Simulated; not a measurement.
# Zr: what a guessed cell relaxes into, part 2 of 2

Where does this trial cell of Zr go when cell and atoms are let free?

DFT PBE, scalar-relativistic, plane waves, PAW. Earlier steps stand in the parts before.

## (4) Spin check on a coarse mesh

File input.yaml:

```yaml
crystal:
  lattice:
    - [4.2909271819, 0.0, 0.0]
    - [0.0, 4.2909271819, 0.0]
    - [0.0, 0.0, 4.2909271819]
  atoms:
    - { symbol: Zr, position: [0.5, 0.0, 0.0], spin: 1.0 }
    - { symbol: Zr, position: [0.0, 0.5, 0.0], spin: 1.0 }
    - { symbol: Zr, position: [0.0, 0.0, 0.5], spin: 1.0 }
basis:
  ecutwfc: 420
kpoints:
  mp_grid: { grid: [4, 4, 4] }
hamiltonian:
  xc: pbe
scf:
  occupations: { method: gaussian, width: 0.1 }
  lower_state_search: "off"
output:
  forces: true
  stress: true
  eigenvalues: true
  populations: true
magnetization:
  spin_polarized: true
```

Launch:

```console
> dft run input.yaml --threads 1 --pin off --max-ram 2560MiB --backend cpu --events-out ev --progress --plain --runs-dir out
```

What it wrote, shortened:

```text
[...]
SCF converged after 17 iterations
Magnetization: 0.0002 μB (18.0001 up, 17.9999 down)
Absolute magnetization: 0.0002 μB (∫|ρ↑−ρ↓|, with the PAW one-centre terms)
Spin contamination: 0.0000 ħ² per cell (⟨S²⟩ above its minimum at these occupations)
Per-site moments (μB) at R_I (Å): [(3.696141100163699e-5, 1.2515842795084084), (3.696141100196506e-5, 1.2515842795084084), (3.6961411001626695e-5, 1.2515842795084084)]
Free energy (F): -12549.231390 eV
[...]
E sigma→0 (E₀):  -12549.212943 eV
Entropy (-TS):   -0.036893 eV (-12.298 meV/atom)
Fermi energy:    11.695112 eV
[...]
--- Forces (eV/Å), atoms counted from 1 ---
  atom   1  Zr     0.00000000    -0.00000000     0.00000000
  atom   2  Zr     0.00000000     0.00000000     0.00000000
  atom   3  Zr     0.00000000     0.00000000     0.00000000
[...]
--- Stress (GPa, compression-positive) ---
       -0.028695       0.000000       0.000000
       -0.000000      -0.028695       0.000000
        0.000000       0.000000      -0.028695
  P = ⅓ Tr σ = -0.0287 GPa (-0.287 kbar)
--- Band table (eV; the first three rows and the last of 20) ---
  k-point 0 ↑: bands = ["-36.9192", "-36.6544", "-36.6544", "-15.3719", "-15.3719", "-15.3719", "-14.7471", "-14.7471", "-14.7471", "-14.3439", "-14.3439", "-14.3439", "6.7447", "8.4367", "10.1520", "10.1520", "10.1520", "10.1713", "10.1713", "14.7445", "14.7445", "14.7445", "16.1757", "16.1757"]
[...]
--- Löwdin populations: 3 sites ---
  site symbol       q [e]    m [muB]
     0     Zr     11.9581     0.0001
     1     Zr     11.9581     0.0001
     2     Zr     11.9581     0.0001
  spilling = 0.003488 (of n_electrons = 36.000000)
```

Wall time 5.9 s (1 thread of Intel Xeon at 2.70GHz, shared host); peak memory 0.36 GiB.

Site by site:

```csv
atom,Löwdin electrons
Zr1,11.96
Zr2,11.96
Zr3,11.96
```

The same cell is solved with trial moments on Zr. The largest site moment that stays is 0.00 μB and the cell's total 0.00 μB. The workflow keeps spin only above 0.25 μB on a site, so the next run goes without spin.

## (5) Full relaxation

The end of the coarse run is made exact in the group found at a tolerance of 0.06 Å and reduced to its primitive cell.

File input.yaml:

```yaml
crystal:
  lattice:
    - [4.2909271819, 0.0, 0.0]
    - [0.0, 4.2909271819, 0.0]
    - [0.0, 0.0, 4.2909271819]
  atoms:
    - { symbol: Zr, position: [0.5, 0.0, 0.0] }
    - { symbol: Zr, position: [0.0, 0.5, 0.0] }
    - { symbol: Zr, position: [0.0, 0.0, 0.5] }
basis:
  ecutwfc: 420
kpoints:
  mp_grid: { grid: [12, 12, 12] }
hamiltonian:
  xc: pbe
scf:
  occupations: { method: gaussian, width: 0.1 }
output:
  forces: true
  stress: true
  eigenvalues: true
relax:
  adjacent_minimum: "off"
  f_tol: 0.01
  max_steps: 80
  cell: { stress_tol: 0.05 }
```

Launch:

```console
> dft run input.yaml --threads 1 --pin off --max-ram 2560MiB --backend cpu --events-out ev --progress --plain --runs-dir out
```

What it wrote, shortened:

```text
Warning: RAYON_NUM_THREADS=1 ignored (pool sized by the plan → 1); use --threads N
[...]
[... 3 set-up lines as earlier in the session ...]
[...]
Crystal: 3 atoms, lattice volume = 79.005 Å³
Basis set: ecut = 420 eV, 1551 PW (Γ), exchange–correlation on 60×60×60 points (8 copies of the dense FFT grid, shifted against one another)
Bands: 22, of which v1, the nominal top of the filled ones, is band 18 counted from 1 (17 counted from 0)
[... 2 set-up lines as earlier in the session ...]
k-points: 84 of 1728
[...]
SCF iter   1: F=—  HF=-12549.227091 eV  |F-HF|=—  |Δ(HF+E_count)|=         —  Δρ=4.15e-3  dr2=8.97e-3  ethr=1.77e-3  ⟨swp⟩=4.0  Hψ=7234  notcnv=0
[...]
--- Stress (GPa, compression-positive) ---
       -0.002204      -0.000000      -0.000000
       -0.000000      -0.002204      -0.000000
       -0.000000      -0.000000      -0.002204
  P = ⅓ Tr σ = -0.0022 GPa (-0.022 kbar)
--- Band table (eV; the first three rows and the last of 84) ---
[... band rows left out ...]
[...]
--- Relaxed structure (3 steps of the walk, 3 accepted, 1 SCFs on fresh bases) ---
  F+E_penalty+E_count = -12549.22804943 eV   max|allowed force component| = 7.757e-30 eV/Å   (the final SCF, on the basis selected at the relaxed cell)
  cell:  # Å, volume = 79.4598 Å³
    - [4.299148305400086, -1.2839532962581572e-34, 3.2098832406453934e-35]
    - [-1.6049416203226964e-34, 4.299148305400086, 3.209883240645393e-35]
    - [9.62964972193618e-35, 3.209883240645393e-35, 4.299148305400085]
  atoms:
    - { symbol: Zr, position: [0.5, -9.35078569440494e-37, -3.116928564793606e-37] }
    - { symbol: Zr, position: [-7.79232141199625e-37, 0.5, 1.5584642823883036e-37] }
    - { symbol: Zr, position: [-5.4546249884252435e-37, 1.402617854162795e-36, 0.5000000000000001] }
```

Wall time 37 s (1 thread of Intel Xeon at 2.70GHz, shared host); peak memory 0.44 GiB.

The steps of the relaxation:

| step | energy from step 1 (eV/cell) | largest force component (eV/Å) | pressure (GPa) | volume (Å³) |
| --- | --- | --- | --- | --- |
| 1 | 0.0000 | 0.0000 | 0.38 | 79.00 |
| 2 | -0.0001 | 0.0000 | -0.32 | 79.85 |
| 3 | -0.0005 | 0.0000 | 0.00 | 79.46 |
| 4 | -0.0005 | 0.0000 | 0.00 | 79.46 |

Step 1 is the start. Step 4 repeats the geometry before it on a plane-wave basis chosen anew for that cell, so its energy need not be comparable with the rows above.

|  | before | after | change |
| --- | --- | --- | --- |
| a (Å) | 4.291 | 4.299 | +0.2 % |
| b (Å) | 4.291 | 4.299 | +0.2 % |
| c (Å) | 4.291 | 4.299 | +0.2 % |
| volume (Å³/atom) | 26.33 | 26.49 | +0.6 % |
| shortest distance (Å) | 3.034 | 3.040 | +0.2 % |
| space group (0.01 Å) | Pm-3m | Pm-3m | same |

Forces and stress were held to the start's 48 operations: a distortion of lower symmetry was not tested.

## (6) What came out

This closing draws on all 2 parts. Changes of volume or cell count from the first structure of part 1.

| quantity | value |
| --- | --- |
| symmetry at the end (tolerance 0.05 Å) | space group Pm-3m (No. 221) |
| conventional cell | a = 4.299 Å, b = 4.299 Å, c = 4.299 Å, α = 90.00°, β = 90.00°, γ = 90.00° |
| volume | 26.49 Å³/atom |
| energy over the standard state | +0.76 eV/atom |
| gap on the mesh | none (metal) |

The space group Pm-3m (No. 221) is kept, and the volume per atom shrinks by 1.5 % from the first guess. It lies above the element's standard state, so it is metastable at best. No finished test with a distortion of lower symmetry is shown, so the end may be a saddle point. Other magnetic orders were not searched.
